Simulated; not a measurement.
# TiSn: the cost of one run

Method: DFT PBEsol, scalar-relativistic, plane waves, PAW.

2 further runs of the same task are left out: 2 set aside as unsound or not needed.

## 1. The system as given

The structure is orthorhombic, space group Cmmm (No. 65). The conventional cell has a = 3.601 Å, b = 4.143 Å, c = 3.789 Å, α = 90.00°, β = 90.00°, γ = 90.00°. Ti (site symmetry mmm) is surrounded by 8 Si at 2.61 to 2.81 Å and 4 Ti at 2.74 Å. Around Si (site symmetry mmm) lie 8 Ti at 2.61 to 2.81 Å and 4 Si at 2.74 Å.

As a file:

```
Ti Si
1.0
     3.60079    0.00000    0.00000
     0.00000    7.57857    0.00000
     0.00000    0.00000    4.14290
Ti Si
4 4
Direct
  0.00000 0.50000 0.05076
  0.50000 0.50000 0.55074
  0.50000 0.00000 0.55075
  0.00000 0.00000 0.05075
  0.00000 0.75000 0.55075
  0.00000 0.25000 0.55075
  0.50000 0.25000 0.05075
  0.50000 0.75000 0.05075
```

This cell was relaxed beforehand with the same method: volume 14.13 Å³/atom, gap on the mesh none (metal).

(A quick probe on a coarse mesh, which set the mesh and smearing, is not shown.)

## 3. Rough relaxation on the coarse mesh (TiSn, the other end member)

input.yaml reads:

```yaml
crystal:
  lattice:
    - [3.8499431244, 0.0, 0.0]
    - [0.0, 8.1029525572, 0.0]
    - [0.0, 0.0, 4.4295598844]
  atoms:
    - { symbol: Ti, position: [0.0, 0.5, 0.0507574436] }
    - { symbol: Ti, position: [0.5, 0.5, 0.5507434951] }
    - { symbol: Ti, position: [0.5, 0.0, 0.5507465107] }
    - { symbol: Ti, position: [0.0, 0.0, 0.0507528495] }
    - { symbol: Sn, position: [0.0, 0.7499993708, 0.5507483869] }
    - { symbol: Sn, position: [0.0, 0.2500006292, 0.5507483869] }
    - { symbol: Sn, position: [0.5, 0.2499997024, 0.0507514638] }
    - { symbol: Sn, position: [0.5, 0.7500002976, 0.0507514638] }
basis:
  ecutwfc: 420
kpoints:
  mp_grid: { grid: [6, 4, 4] }
hamiltonian:
  xc: pbesol
scf:
  occupations: { method: gaussian, width: 0.1 }
output:
  forces: true
  stress: true
  eigenvalues: true
relax:
  adjacent_minimum: "off"
  f_tol: 0.05
  max_steps: 60
  cell: { stress_tol: 0.5 }
```

Command:

```sh
$ dft run input.yaml --threads 2 --pin off --max-ram 5120MiB --backend cpu --events-out ev --progress --plain --runs-dir out
```

What time and memory should one allow on 2 threads of Arm Neoverse N1, shared host?

About 2.1 min, with a peak of 0.61 GiB.
